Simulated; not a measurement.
# HfTa3N2: one candidate of a structure search, part 2 of 4

The task: take a trial cell of HfTa3N2 to zero force and stress.

DFT PBE, scalar-relativistic, plane waves, PAW.

## Step 4: Rough relaxation on the coarse mesh

File input.yaml:

```yaml
crystal:
  lattice:
    - [3.84953648, 0.0, 0.0]
    - [-1.92476824, 3.33379639, 0.0]
    - [0.0, 0.0, 8.12249145]
  atoms:
    - { symbol: Hf, position: [0.0, 0.0, 0.5] }
    - { symbol: Ta, position: [0.0, 0.0, 0.77343328] }
    - { symbol: Ta, position: [0.0, 0.0, 0.22656672] }
    - { symbol: Ta, position: [0.0, 0.0, 0.0] }
    - { symbol: "N", position: [0.33333333, 0.66666667, 0.5] }
    - { symbol: "N", position: [0.66666667, 0.33333333, 0.5] }
basis:
  ecutwfc: 420
kpoints:
  mp_grid: { grid: [6, 6, 2] }
hamiltonian:
  xc: pbe
scf:
  occupations: { method: gaussian, width: 0.1 }
  lower_state_search: "off"
output:
  forces: true
  stress: true
  eigenvalues: true
relax:
  adjacent_minimum: "off"
  f_tol: 0.04
  max_steps: 70
  cell: { stress_tol: 0.4 }
```

On the command line:

```console
dft run input.yaml --threads 1 --pin off --max-ram 2560MiB --backend cpu --events-out ev --progress --plain --runs-dir out
```

Standard output:

```text
Warning: RAYON_NUM_THREADS=1 ignored (pool sized by the plan → 1); use --threads N
Engine: dft, x86_64-unknown-linux-gnu
Pseudopotentials: kind: paw
Pseudopotential: Hf, paw, valence charge 26, recommended cutoff 420 eV (normal), Hf.paw
Pseudopotential: Ta, paw, valence charge 13, recommended cutoff 420 eV (normal), Ta.paw
Pseudopotential: N, paw, valence charge 5, recommended cutoff 420 eV (normal), N.paw
Functional definition: PBE
  parameter kappa = 0.804
  parameter beta = 0.06672455060314922
  exchange = pbe_x(kappa = kappa, mu = beta*pi^2/3)
  correlation = pbe_c(beta = beta)
Crystal: 6 atoms, lattice volume = 104.241 Å³
Basis set: ecut = 420 eV, 2019 PW (Γ), exchange–correlation on 54×54×120 points (8 copies of the dense FFT grid, shifted against one another)
Bands: 45, of which v1, the nominal top of the filled ones, is band 38 counted from 1 (37 counted from 0)
Symmetry: 24 space group operations
Space group: P6/mmm (ITA 191), of the structure as read, at distance tolerance 4.7e-5 Å
k-points: 14 of 72
Non-local potential: Hf, projectors of the file, l = 0: 3, l = 1: 2, l = 2: 2, l = 3: 3
Non-local potential: Ta, projectors of the file, l = 0: 3, l = 1: 2, l = 2: 2, l = 3: 1
Non-local potential: N, projectors of the file, l = 0: 2, l = 1: 2, l = 2: 1
PAW form: soft (Blöchl's): semilocal exchange-correlation on the pseudo side does not see the compensation charge
PAW one-centre angular grid: Hf, 590 points (default); XC on 64 Gauss nodes
PAW one-centre angular grid: Ta, 590 points (default); XC on 64 Gauss nodes
PAW one-centre angular grid: N, 110 points (default); XC on 64 Gauss nodes
Initial density: superposition of atomic densities (neutral atoms: chi_scale 0, normalization atom), corrected by the library's trained network
Initial wavefunctions: pseudopotential atomic-orbital guess
Functional: x = pbe(κ = 0.804, μ = 0.2195149727645171), c = pbe(β = 0.06672455060314922)
SCF iter   1: F=—  HF=-46258.542973 eV  |F-HF|=—  |Δ(HF+E_count)|=         —  Δρ=3.99e-2  dr2=6.19e0  ethr=1.77e-3  ⟨swp⟩=6.1  Hψ=2459  notcnv=0
preconditioner: auto → Kerker (q_TF=auto, 2.583 Å⁻¹)  [metal: Δε(μ)=0.061 eV  Ē_g=7.810 eV  σ=0.100 eV  W_gap=0.33  n_scr=36 (ndim 8)  ℏωp=23.8 eV  f_vac=0.000  D(μ)=10.92/eV (n_scr^D=148)]
SCF iter   2: F=—  HF=-46258.327851 eV  |F-HF|=—  |Δ(HF+E_count)|=   2.15e-1  Δρ=2.08e-2  dr2=1.72e0  ethr=1.77e-3  ⟨swp⟩=1.7  Hψ=759  notcnv=0  defer=2
SCF iter   3: F=—  HF=-46258.242267 eV  |F-HF|=—  |Δ(HF+E_count)|=   8.56e-2  Δρ=3.03e-3  dr2=4.64e-2  ethr=1.77e-3  ⟨swp⟩=2.1  Hψ=722  notcnv=0  defer=3
SCF iter   4: F=—  HF=-46258.240423 eV  |F-HF|=—  |Δ(HF+E_count)|=   1.84e-3  Δρ=1.65e-3  dr2=9.89e-3  ethr=6.18e-5  ⟨swp⟩=2.1  Hψ=934  notcnv=0  defer=18
SCF iter   5: F=—  HF=-46258.238209 eV  |F-HF|=—  |Δ(HF+E_count)|=   2.21e-3  Δρ=1.03e-3  dr2=1.53e-3  ethr=1.32e-5  ⟨swp⟩=2.0  Hψ=1022  notcnv=0  defer=18
SCF iter   6: F=—  HF=-46258.238013 eV  |F-HF|=—  |Δ(HF+E_count)|=   1.96e-4  Δρ=3.36e-4  dr2=1.57e-4  ethr=2.04e-6  ⟨swp⟩=2.1  Hψ=825  notcnv=0  defer=18
SCF iter   7: F=—  HF=-46258.237998 eV  |F-HF|=—  |Δ(HF+E_count)|=   1.51e-5  Δρ=1.54e-4  dr2=2.98e-5  ethr=2.10e-7  ⟨swp⟩=2.1  Hψ=907  notcnv=0  defer=18
SCF iter   8: F=—  HF=-46258.237948 eV  |F-HF|=—  |Δ(HF+E_count)|=   5.02e-5  Δρ=5.04e-5  dr2=4.03e-6  ethr=3.98e-8  ⟨swp⟩=2.0  Hψ=675  notcnv=0  defer=18
SCF iter   9: F=—  HF=-46258.237947 eV  |F-HF|=—  |Δ(HF+E_count)|=   4.53e-7  Δρ=1.20e-5  dr2=2.83e-7  ethr=5.38e-9  ⟨swp⟩=2.0  Hψ=741  notcnv=0  defer=18
SCF iter  10: F=-46258.237947 eV  HF=-46258.237947 eV  |F-HF|=2.28e-8  |Δ(HF+E_count)|=   3.80e-8  Δρ=4.53e-6  dr2=3.42e-8  ethr=1.33e-10  ⟨swp⟩=8.6  Hψ=2342  notcnv=0
SCF 1 converged in 10 iterations: F = -46258.237947 eV  dr2 = 3.42e-8
relax step   1: F+E_penalty+E_count = -46258.23794725 eV  Δ(F+E_penalty+E_count) = +0.000e0 eV  max|allowed force component| = 2.059e1 eV/Å  Δτ_max = 0.0000 Å  P = +70.389 GPa  Ω = 104.241 Å³  (10 SCF iters, dr2 threshold 1.00e-7 eV, accepted)
Crystal: 6 atoms, lattice volume = 108.897 Å³
Basis set: ecut = 420 eV, 2129 PW (Γ), exchange–correlation on 54×54×120 points (8 copies of the dense FFT grid, shifted against one another)
Initial density: handed on by an earlier stage of this run
Initial wavefunctions: those handed on with the density
SCF iter   1: F=—  HF=-46267.467267 eV  |F-HF|=—  |Δ(HF+E_count)|=         —  Δρ=4.49e-2  dr2=1.32e1  ethr=3.10e-3  ⟨swp⟩=7.7  Hψ=2738  notcnv=0
preconditioner: auto → Kerker (q_TF=auto, 2.564 Å⁻¹)  [metal: Δε(μ)=0.034 eV  Ē_g=7.827 eV  σ=0.100 eV  W_gap=0.19  n_scr=36 (ndim 8)  ℏωp=23.3 eV  f_vac=0.000  D(μ)=11.36/eV (n_scr^D=148)]
SCF iter   2: F=—  HF=-46266.766596 eV  |F-HF|=—  |Δ(HF+E_count)|=   7.01e-1  Δρ=2.25e-2  dr2=3.53e0  ethr=3.10e-3  ⟨swp⟩=2.6  Hψ=936  notcnv=0  defer=12
SCF iter   3: F=—  HF=-46266.520822 eV  |F-HF|=—  |Δ(HF+E_count)|=   2.46e-1  Δρ=5.05e-3  dr2=1.01e-1  ethr=3.10e-3  ⟨swp⟩=2.7  Hψ=978  notcnv=0  defer=12
SCF iter   4: F=—  HF=-46266.497051 eV  |F-HF|=—  |Δ(HF+E_count)|=   2.38e-2  Δρ=3.25e-3  dr2=2.66e-2  ethr=1.35e-4  ⟨swp⟩=2.1  Hψ=1272  notcnv=0  defer=17
SCF iter   5: F=—  HF=-46266.493517 eV  |F-HF|=—  |Δ(HF+E_count)|=   3.53e-3  Δρ=1.06e-3  dr2=1.50e-3  ethr=3.55e-5  ⟨swp⟩=2.0  Hψ=857  notcnv=0  defer=17
SCF iter   6: F=—  HF=-46266.493318 eV  |F-HF|=—  |Δ(HF+E_count)|=   1.99e-4  Δρ=4.45e-4  dr2=4.11e-4  ethr=2.00e-6  ⟨swp⟩=2.3  Hψ=904  notcnv=0  defer=17
SCF iter   7: F=—  HF=-46266.493264 eV  |F-HF|=—  |Δ(HF+E_count)|=   5.35e-5  Δρ=1.24e-4  dr2=3.36e-5  ethr=5.48e-7  ⟨swp⟩=2.0  Hψ=1102  notcnv=0  defer=17
SCF iter   8: F=—  HF=-46266.493256 eV  |F-HF|=—  |Δ(HF+E_count)|=   8.11e-6  Δρ=2.86e-5  dr2=1.91e-6  ethr=4.48e-8  ⟨swp⟩=2.0  Hψ=1100  notcnv=0  defer=17
SCF iter   9: F=-46266.493256 eV  HF=-46266.493257 eV  |F-HF|=5.29e-7  |Δ(HF+E_count)|=   4.92e-7  Δρ=1.36e-5  dr2=4.80e-7  ethr=8.00e-10  ⟨swp⟩=9.6  Hψ=2890  notcnv=0
SCF 2 converged in 9 iterations: F = -46266.493256 eV  dr2 = 4.80e-7
relax step   2: F+E_penalty+E_count = -46266.49325631 eV  Δ(F+E_penalty+E_count) = -8.255e0 eV  max|allowed force component| = 4.089e0 eV/Å  Δτ_max = 0.1158 Å  P = +36.915 GPa  Ω = 108.897 Å³  energy of the carried Pulay correction = -7.370e-3 eV  (9 SCF iters, dr2 threshold 6.00e-7 eV, accepted)
Crystal: 6 atoms, lattice volume = 112.430 Å³
Basis set: ecut = 420 eV, 2237 PW (Γ), exchange–correlation on 54×54×120 points (8 copies of the dense FFT grid, shifted against one another)
iter 1 solved again at ethr=6.70e-4 eV; its pass at ethr=3.10e-3 eV (dr2=5.03e-1 eV) is discarded
SCF iter   1: F=—  HF=-46269.912455 eV  |F-HF|=—  |Δ(HF+E_count)|=         —  Δρ=1.57e-2  dr2=5.06e-1  ethr=6.70e-4  ⟨swp⟩=1.0  Hψ=3206  notcnv=0
preconditioner: auto → Kerker (q_TF=auto, 2.550 Å⁻¹)  [metal: Δε(μ)=0.087 eV  Ē_g=7.352 eV  σ=0.100 eV  W_gap=0.43  n_scr=36 (ndim 8)  ℏωp=23.0 eV  f_vac=0.000  D(μ)=6.78/eV (n_scr^D=56)]
SCF iter   2: F=—  HF=-46269.815578 eV  |F-HF|=—  |Δ(HF+E_count)|=   9.69e-2  Δρ=9.40e-3  dr2=1.85e-1  ethr=6.70e-4  ⟨swp⟩=1.4  Hψ=638  notcnv=0
SCF iter   3: F=—  HF=-46269.756532 eV  |F-HF|=—  |Δ(HF+E_count)|=   5.90e-2  Δρ=1.96e-3  dr2=6.50e-3  ethr=2.47e-4  ⟨swp⟩=2.2  Hψ=1041  notcnv=0  defer=4
SCF iter   4: F=—  HF=-46269.753302 eV  |F-HF|=—  |Δ(HF+E_count)|=   3.23e-3  Δρ=1.32e-3  dr2=1.92e-3  ethr=8.67e-6  ⟨swp⟩=2.1  Hψ=1189  notcnv=0  defer=4
SCF iter   5: F=—  HF=-46269.752550 eV  |F-HF|=—  |Δ(HF+E_count)|=   7.52e-4  Δρ=4.93e-4  dr2=3.36e-4  ethr=2.55e-6  ⟨swp⟩=2.0  Hψ=904  notcnv=0  defer=4
SCF iter   6: F=—  HF=-46269.752425 eV  |F-HF|=—  |Δ(HF+E_count)|=   1.24e-4  Δρ=1.20e-4  dr2=2.24e-5  ethr=4.48e-7  ⟨swp⟩=2.4  Hψ=1084  notcnv=0  defer=4
SCF iter   7: F=—  HF=-46269.752427 eV  |F-HF|=—  |Δ(HF+E_count)|=   1.42e-6  Δρ=3.03e-5  dr2=1.57e-6  ethr=2.98e-8  ⟨swp⟩=2.0  Hψ=1091  notcnv=0  defer=4
SCF iter   8: F=-46269.752426 eV  HF=-46269.752426 eV  |F-HF|=5.89e-9  |Δ(HF+E_count)|=   1.35e-7  Δρ=5.53e-6  dr2=2.84e-8  ethr=8.00e-10  ⟨swp⟩=9.0  Hψ=3183  notcnv=0
SCF 3 converged in 8 iterations: F = -46269.752426 eV  dr2 = 2.84e-8
relax step   3: F+E_penalty+E_count = -46269.75242646 eV  Δ(F+E_penalty+E_count) = -3.259e0 eV  max|allowed force component| = 1.763e0 eV/Å  Δτ_max = 0.0077 Å  P = +20.612 GPa  Ω = 112.430 Å³  energy of the carried Pulay correction = -1.275e-2 eV  (8 SCF iters, dr2 threshold 6.00e-7 eV, accepted)
[... from here on, the SCF cycles and remarks between the steps are left out ...]
relax step   4: F+E_penalty+E_count = -46271.94405992 eV  Δ(F+E_penalty+E_count) = -2.192e0 eV  max|allowed force component| = 2.355e-1 eV/Å  Δτ_max = 0.0097 Å  P = +11.045 GPa  Ω = 113.695 Å³  energy of the carried Pulay correction = -1.464e-2 eV  (8 SCF iters, dr2 threshold 6.00e-7 eV, accepted)
relax step   5: F+E_penalty+E_count = -46273.27463999 eV  Δ(F+E_penalty+E_count) = -1.331e0 eV  max|allowed force component| = 1.807e-1 eV/Å  Δτ_max = 0.0226 Å  P = +6.067 GPa  Ω = 113.916 Å³  energy of the carried Pulay correction = -1.496e-2 eV  (8 SCF iters, dr2 threshold 6.00e-7 eV, accepted)
relax step   6: F+E_penalty+E_count = -46274.02505765 eV  Δ(F+E_penalty+E_count) = -7.504e-1 eV  max|allowed force component| = 6.686e-1 eV/Å  Δτ_max = 0.0295 Å  P = +4.241 GPa  Ω = 113.526 Å³  energy of the carried Pulay correction = -1.438e-2 eV  (9 SCF iters, dr2 threshold 6.00e-7 eV, accepted)
relax step   7: F+E_penalty+E_count = -46274.36523485 eV  Δ(F+E_penalty+E_count) = -3.402e-1 eV  max|allowed force component| = 1.379e-1 eV/Å  Δτ_max = 0.0667 Å  P = +1.931 GPa  Ω = 116.026 Å³  energy of the carried Pulay correction = -1.805e-2 eV  (8 SCF iters, dr2 threshold 6.00e-7 eV, accepted)
relax step   8: F+E_penalty+E_count = -46274.38112998 eV  Δ(F+E_penalty+E_count) = -1.590e-2 eV  max|allowed force component| = 1.267e-1 eV/Å  Δτ_max = 0.0117 Å  P = -0.184 GPa  Ω = 117.941 Å³  energy of the carried Pulay correction = -2.080e-2 eV  (7 SCF iters, dr2 threshold 6.00e-7 eV, accepted)
relax step   9: F+E_penalty+E_count = -46274.38335028 eV  Δ(F+E_penalty+E_count) = -2.220e-3 eV  max|allowed force component| = 3.667e-2 eV/Å  Δτ_max = 0.0024 Å  P = +0.036 GPa  Ω = 117.637 Å³  energy of the carried Pulay correction = -2.037e-2 eV  (6 SCF iters, dr2 threshold 6.00e-7 eV, accepted)
relax step  10: F+E_penalty+E_count = -46274.76434646 eV  Δ(F+E_penalty+E_count) = -3.810e-1 eV  max|allowed force component| = 3.816e-2 eV/Å  Δτ_max = 0.0000 Å  P = +2.719 GPa  Ω = 117.637 Å³  stress off target by 7.67e0 GPa  SCF on the basis re-selected at this cell (its energy is not comparable with the rows above)  (9 SCF iters)
relax step  11: F+E_penalty+E_count = -46274.85885562 eV  Δ(F+E_penalty+E_count) = -9.451e-2 eV  max|allowed force component| = 1.745e-2 eV/Å  Δτ_max = 0.0361 Å  P = +0.387 GPa  Ω = 121.379 Å³  energy of the carried Pulay correction = -4.648e-3 eV  (7 SCF iters, dr2 threshold 6.00e-7 eV, accepted)
relax step  12: F+E_penalty+E_count = -46274.86322923 eV  Δ(F+E_penalty+E_count) = -4.374e-3 eV  max|allowed force component| = 1.152e-3 eV/Å  Δτ_max = 0.0179 Å  P = -0.097 GPa  Ω = 122.739 Å³  energy of the carried Pulay correction = -6.594e-3 eV  (7 SCF iters, dr2 threshold 6.00e-7 eV, accepted)
Basis set: ecut = 420 eV, 2347 PW (Γ), exchange–correlation on 48×48×150 points (8 copies of the dense FFT grid, shifted against one another)
iter 1 solved again at ethr=7.51e-8 eV; its pass at ethr=3.10e-3 eV (dr2=5.63e-5 eV) is discarded
SCF iter   1: F=—  HF=-46274.871093 eV  |F-HF|=—  |Δ(HF+E_count)|=         —  Δρ=3.41e-4  dr2=6.24e-5  ethr=7.51e-8  ⟨swp⟩=3.1  Hψ=3967  notcnv=0
preconditioner: auto → Kerker (q_TF=auto, 2.513 Å⁻¹)  [metal: Δε(μ)=0.008 eV  Ē_g=7.419 eV  σ=0.100 eV  W_gap=0.05  n_scr=38 (ndim 8)  ℏωp=22.0 eV  f_vac=0.000  D(μ)=10.06/eV (n_scr^D=108)]
SCF iter   2: F=—  HF=-46274.871453 eV  |F-HF|=—  |Δ(HF+E_count)|=   3.60e-4  Δρ=1.68e-4  dr2=1.14e-5  ethr=7.51e-8  ⟨swp⟩=1.7  Hψ=674  notcnv=0
SCF iter   3: F=—  HF=-46274.871558 eV  |F-HF|=—  |Δ(HF+E_count)|=   1.05e-4  Δρ=3.40e-5  dr2=3.56e-7  ethr=1.53e-8  ⟨swp⟩=2.0  Hψ=843  notcnv=0
SCF iter   4: F=—  HF=-46274.871563 eV  |F-HF|=—  |Δ(HF+E_count)|=   4.57e-6  Δρ=1.30e-5  dr2=1.36e-7  ethr=4.75e-10  ⟨swp⟩=2.3  Hψ=1112  notcnv=0
SCF iter   5: F=—  HF=-46274.871563 eV  |F-HF|=—  |Δ(HF+E_count)|=   3.62e-7  Δρ=2.95e-6  dr2=2.22e-8  ethr=1.81e-10  ⟨swp⟩=2.0  Hψ=912  notcnv=0
SCF iter   6: F=—  HF=-46274.871563 eV  |F-HF|=—  |Δ(HF+E_count)|=   1.85e-8  Δρ=1.27e-6  dr2=4.82e-9  ethr=5.12e-12  ⟨swp⟩=4.6  Hψ=2301  notcnv=0
SCF iter   7: F=-46274.871563 eV  HF=-46274.871563 eV  |F-HF|=8.00e-11  |Δ(HF+E_count)|=  1.46e-11  Δρ=2.08e-7  dr2=1.26e-10  ethr=5.12e-12  ⟨swp⟩=4.0  Hψ=1910  notcnv=0
SCF 13 converged in 7 iterations: F = -46274.871563 eV  dr2 = 1.26e-10
relax step  13: F+E_penalty+E_count = -46274.87156344 eV  Δ(F+E_penalty+E_count) = -8.334e-3 eV  max|allowed force component| = 1.203e-3 eV/Å  Δτ_max = 0.0000 Å  P = -0.075 GPa  Ω = 122.739 Å³  stress off target by 1.64e-1 GPa  SCF on the basis re-selected at this cell (its energy is not comparable with the rows above)  (7 SCF iters)
basis re-selected at this cell: Δ(F+E_penalty+E_count) = -8.334e-3 eV, ΔP = +0.022 GPa vs the last step (what re-selecting the basis moved, of the pressure what is left beyond the Pulay correction that the steps carried, after the strain that the cell walked since its last selection, with what the two solves' SCF thresholds leave and, on support functions, any second-order correction that the steps lacked; it is no measure of the basis error at this ecutwfc). The dense FFT grid was sized anew with the basis: this SCF ran on 24×24×75 points, the steps before it on 24×24×72, so part of this shift can come from that change (see relax.cell in the input reference). This SCF's stress stands 1.64e-1 GPa from its target on what of the cell is left free (relax.cell.stress_tol is 4.00e-1 GPa) and its largest allowed force component is 1.20e-3 eV/Å (relax.f_tol is 4.00e-2 eV/Å): within both
SCF converged after 7 iterations
Free energy (F): -46274.871563 eV
Harris-Foulkes:  -46274.871563 eV  (|F-HF|=8.00e-11)
Internal energy: -46274.821151 eV  (E = F + TS)
E sigma→0 (E₀):  -46274.846357 eV
Entropy (-TS):   -0.050412 eV (-8.402 meV/atom)
Fermi energy:    12.086666 eV
--- Per-component energies (eV) ---
  E_band       = -699.265795
  E_kinetic    = 1770.530016
  E_local      = -12721.854740  (includes V_loc(G=0)·N_el)
  E_nonlocal   = -1102.016473
  E_hartree    = 5664.181736
  E_xc         = -1066.002701
  E_vxc        = -1018.291289  (∫ρ·V_xc dr)
  E_paw        = -32372.036506  (= ΣΔE_a)
  E_vpaw       = 1044.003495  (= ΣTr[D̂ρ^β])
  E_aug_tail   = 0.000663  (compensation charges beyond the density's cutoff)
  E_ewald      = -6447.623145
  E_smearing   = -0.050412  (= −TS)
  E_closure    = 0.000000  (closes the sum)
  Σ components = -46274.871563   (vs F -46274.871563, Δ=0.00e0)
--- Forces (eV/Å), atoms counted from 1 ---
  atom   1  Hf     0.00000000    -0.00000000     0.00000000
  atom   2  Ta     0.00000000     0.00000000     0.00120350
  atom   3  Ta     0.00000000    -0.00000000    -0.00120350
  atom   4  Ta     0.00000000    -0.00000000     0.00000000
  atom   5  N      0.00000000    -0.00000000     0.00000000
  atom   6  N      0.00000000     0.00000000    -0.00000000
  max |Σ_I F_I| component: 2.59e-16 eV/Å
--- Stress (GPa, compression-positive) ---
       -0.163672      -0.000000      -0.000000
        0.000000      -0.163672       0.000000
       -0.000000       0.000000       0.102348
  P = ⅓ Tr σ = -0.0750 GPa (-0.750 kbar)
--- Band table (eV; the first three rows and the last of 14) ---
  k-point 0: bands = ["-56.4013", "-56.3809", "-55.6256", "-48.9445", "-23.6550", "-22.8607", "-22.8182", "-22.8182", "-22.7898", "-22.7898", "-22.1272", "-22.1272", "-21.3097", "-17.9254", "-17.7310", "-17.7310", "-5.1474", "0.2614", "1.0633", "1.1057", "1.1057", "1.1698", "1.1698", "1.3074", "2.7635", "4.7052", "4.7052", "6.2839", "6.7899", "8.6602", "9.1338", "9.8461", "11.6392", "11.6392", "12.0855", "12.0855", "12.2093", "12.6043", "12.6043", "12.6062", "12.6726", "13.5216", "13.5216", "13.6344", "13.6344"]
  k-point 1: bands = ["-56.4013", "-56.3809", "-55.6256", "-48.9445", "-23.6539", "-22.8630", "-22.8182", "-22.8182", "-22.7898", "-22.7898", "-22.1272", "-22.1272", "-21.3079", "-17.9260", "-17.7310", "-17.7310", "-5.1473", "0.2614", "1.0632", "1.1057", "1.1057", "1.1698", "1.1698", "1.3074", "2.7635", "4.7051", "4.7051", "6.1292", "7.4962", "7.6273", "9.9036", "10.2523", "10.5721", "11.6679", "11.6679", "12.0815", "12.0815", "12.6060", "12.6119", "12.6119", "13.3996", "13.3996", "13.6299", "13.6299", "13.7332"]
  k-point 2: bands = ["-56.4003", "-56.3798", "-55.6245", "-48.9410", "-23.6506", "-22.8573", "-22.8466", "-22.8253", "-22.8172", "-22.7967", "-22.1546", "-22.1341", "-21.3074", "-17.9157", "-17.8745", "-17.7610", "-4.5791", "-0.1240", "1.0720", "1.0968", "1.1064", "1.1658", "1.1725", "1.2847", "1.7602", "5.2574", "6.8041", "6.8186", "6.9761", "8.8499", "9.4125", "10.1222", "11.0934", "11.5070", "11.6376", "11.9443", "12.3730", "12.4554", "12.5299", "12.5864", "12.6883", "13.0341", "13.1832", "13.2813", "13.6293"]
  k-point 13: bands = ["-56.3966", "-56.3762", "-55.6209", "-48.9290", "-23.6343", "-22.8977", "-22.8977", "-22.8667", "-22.8667", "-22.8478", "-22.2039", "-22.2039", "-21.2976", "-18.1061", "-18.1061", "-17.8823", "-1.6566", "-1.6566", "1.1040", "1.1650", "1.1650", "1.1803", "1.1803", "1.1977", "1.2052", "5.0315", "8.3792", "8.3792", "9.5085", "9.9415", "9.9415", "10.5836", "10.5836", "10.6202", "10.6202", "11.0395", "11.8083", "11.8083", "12.3819", "12.3819", "13.8831", "13.8831", "14.2249", "14.7666", "14.9015"]
--- Relaxed structure (11 steps of the walk, 11 accepted, 2 SCFs on fresh bases) ---
  F+E_penalty+E_count = -46274.87156344 eV   max|allowed force component| = 1.203e-3 eV/Å   (the final SCF, on the basis selected at the relaxed cell)
  cell:  # Å, volume = 122.7393 Å³
    - [3.571270764698734, 7.088959815723313e-33, -2.100432537992093e-34]
    - [-1.785635382349367, 3.092811206021782, 1.8248144975549702e-17]
    - [-4.4318959972565995e-34, 4.445994425744912e-17, 11.112387369862716]
  atoms:
    - { symbol: Hf, position: [-7.703719777548943e-34, -1.5407439555097887e-33, 0.4999999999999999] }
    - { symbol: Ta, position: [2.3219109359223655e-19, 4.643821871844731e-19, 0.7837339715359873] }
    - { symbol: Ta, position: [-2.3219109359223886e-19, -4.643821871844773e-19, 0.2162660284640126] }
    - { symbol: Ta, position: [6.075735073834325e-35, 9.93872496699794e-34, 3.5595061085532794e-20] }
    - { symbol: N, position: [0.3333333333333333, 0.6666666666666666, 0.4999999999999999] }
    - { symbol: N, position: [0.6666666666666665, 0.3333333333333333, 0.4999999999999999] }
```

Wall time 98 s (1 thread of AMD EPYC (Zen 3), shared host); peak memory 0.45 GiB.

Step by step:

| step | E - E(step 1) (eV/cell) | largest force component (eV/Å) | pressure (GPa) | volume (Å³) |
| --- | --- | --- | --- | --- |
| 1 | 0.0000 | 20.5893 | 70.39 | 104.24 |
| 2 | -8.2553 | 4.0888 | 36.92 | 108.90 |
| 3 | -11.5145 | 1.7630 | 20.61 | 112.43 |
| 4 | -13.7061 | 0.2355 | 11.05 | 113.70 |
| 5 | -15.0367 | 0.1807 | 6.07 | 113.92 |
| 6 | -15.7871 | 0.6686 | 4.24 | 113.53 |
| 7 | -16.1273 | 0.1379 | 1.93 | 116.03 |
| 8 | -16.1432 | 0.1267 | -0.18 | 117.94 |
| 9 | -16.1454 | 0.0367 | 0.04 | 117.64 |
| 10 | -16.5264 | 0.0382 | 2.72 | 117.64 |
| 11 | -16.6209 | 0.0175 | 0.39 | 121.38 |
| 12 | -16.6253 | 0.0012 | -0.10 | 122.74 |
| 13 | -16.6336 | 0.0012 | -0.07 | 122.74 |

Step 1 is the start. Steps 10, 13 each repeat the geometry before them on a plane-wave basis chosen anew, so the energy can jump there without any move.

|  | before | after | change |
| --- | --- | --- | --- |
| a (Å) | 3.850 | 3.571 | -7.2 % |
| b (Å) | 3.850 | 3.571 | -7.2 % |
| c (Å) | 8.122 | 11.112 | +36.8 % |
| volume (Å³/atom) | 17.37 | 20.46 | +17.7 % |
| shortest distance (Å) | 1.840 | 2.062 | +12.0 % |
| space group (0.01 Å) | P6/mmm | P6/mmm | same |

The run keeps the 24 symmetry operations of the start, so it could not have lowered the symmetry.

(Continued in part 3 of 4.)
